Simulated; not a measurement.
# CH4OSeSi: rigid scan of one bond length

How does the energy of CH4OSeSi change as one bond is stretched? A script is to give a rigid scan of one bond length; the system is CH4OSeSi. SMILES: [SeH]C1O[SiH2]1.

All numbers are computed with the Python package of the program. Level of theory: PBE/def2-SVP.

## (1) The system

Bond lengths: Se1–C2 1.881 Å, C2–O3 1.351 Å, C2–Si4 1.858 Å, O3–Si4 1.728 Å, Se1–H5 1.530 Å, C2–H6 1.113 Å, Si4–H7 1.449 Å, Si4–H8 1.482 Å. Angles: Se1–C2–O3 110.0°, Se1–C2–Si4 114.4°, Se1–C2–H6 122.1°, O3–C2–Si4 62.8°, O3–C2–H6 113.4°, Si4–C2–H6 118.6°, C2–Se1–H5 92.9°, C2–O3–Si4 73.1°, C2–Si4–O3 44.1°, C2–Si4–H7 118.9°, C2–Si4–H8 116.0°, O3–Si4–H7 112.4°, O3–Si4–H8 107.3°, H7–Si4–H8 125.1°.

No structure file is read: the coordinates are typed or built in the script.

## (2) The script

The input, scan_ch4osesi.py:

```python
# -*- coding: utf-8 -*-
"""Stretching a bond of CH4OSeSi, the rest held rigid."""

import dft as az
import matplotlib.pyplot as plt
import numpy as np

BASIS = "def2-SVP"
XC = "pbe"

GEOMETRY = """
Se   -1.45140    1.28490   -0.54480
C     0.00690    0.60070    0.42570
O     1.14340    0.73510   -0.29300
Si    0.74670   -0.94670   -0.28970
H    -2.47030    0.48990    0.27490
H     0.14380    0.80490    1.51080
H     1.65740   -1.72670    0.52330
H     0.31560   -1.29930   -1.66290
"""

ch4osesi = az.Crystal.molecule()
for line in GEOMETRY.strip().splitlines():
    symbol, *xyz = line.split()
    ch4osesi = ch4osesi.atom(symbol, [float(v) for v in xyz])

symbols = [site.symbol for site in ch4osesi.cartesian_sites]
start = np.array([site.position_ang for site in ch4osesi.cartesian_sites])
axis = (start[5] - start[1]) / np.linalg.norm(start[5] - start[1])
moving = [5]
lengths, energies = [0.95, 1.02, 1.11, 1.22, 1.39, 1.67, 2.0, 2.45], []
for length in lengths:
    xyz = start.copy()
    xyz[moving] += (length - np.linalg.norm(start[5] - start[1])) * axis
    point = az.Crystal.molecule()
    for symbol, place in zip(symbols, xyz):
        point = point.atom(symbol, place.tolist())
    calc = point.calculation().basis(gaussian=BASIS).functional(XC)
    summary = calc.run().report
    energies.append(summary["free_energy_ev"])
    print(f"r = {length:6.3f} A  E = {energies[-1]:.5f} eV  <S^2> = {abs(summary['mean_field']['state']['spin_squared']):.3f}")

print("energy above the lowest point (eV):", [round(e - min(energies), 3) for e in energies])
plt.figure(figsize=(4.5, 3))
plt.plot(lengths, np.array(energies) - min(energies), "o-")
plt.xlabel("bond length (A)")
plt.ylabel("E - E(min) (eV)")
plt.tight_layout()
plt.savefig("scan.png", dpi=100)
```

## (3) Launch

Run with:

```
> python scan_ch4osesi.py
```

Output:

```text
r =  0.950 A  E = -76344.07927 eV  <S^2> = 0.000
r =  1.020 A  E = -76344.48807 eV  <S^2> = 0.000
r =  1.110 A  E = -76344.64754 eV  <S^2> = 0.000
r =  1.220 A  E = -76344.50907 eV  <S^2> = 0.000
r =  1.390 A  E = -76343.96307 eV  <S^2> = 0.000
r =  1.670 A  E = -76342.88840 eV  <S^2> = 0.000
r =  2.000 A  E = -76341.82986 eV  <S^2> = 0.000
r =  2.450 A  E = -76340.84731 eV  <S^2> = 0.000
energy above the lowest point (eV): [0.568, 0.159, 0.0, 0.138, 0.684, 1.759, 2.818, 3.8]
```

Run time: 17 s. Hardware: 1 thread of Arm Neoverse V2, shared host; peak memory 0.24 GiB.

## (4) What each run gave

One row for each of the 8 runs:

| run | distance (Å) | energy from run 3 (eV) | SCF cycles | CPU time (s) |
| --- | --- | --- | --- | --- |
| 1 | 0.95 | 0.5683 | 17 | 1.8 |
| 2 | 1.02 | 0.1595 | 17 | 1.8 |
| 3 | 1.11 | 0.0000 | 17 | 2 |
| 4 | 1.22 | 0.1385 | 19 | 2 |
| 5 | 1.39 | 0.6845 | 19 | 2 |
| 6 | 1.67 | 1.7591 | 19 | 2 |
| 7 | 2.00 | 2.8177 | 19 | 2 |
| 8 | 2.45 | 3.8002 | 21 | 2.2 |

## (5) Outcome

```
                  quantity     value
             runs compared         8
           range of energy  3.800 eV
lowest point, distance (Å)      1.11
```

In words: The curve has its lowest point inside the range, at 1.11. The ends stand 0.568 and 3.8 eV above it. Reading the output:
- The rest of the molecule is held rigid at a force-field or estimated start geometry, and the basis set is modest; single-reference methods fail as a bond breaks.
- The orbitals are restricted, so S² is zero by construction.
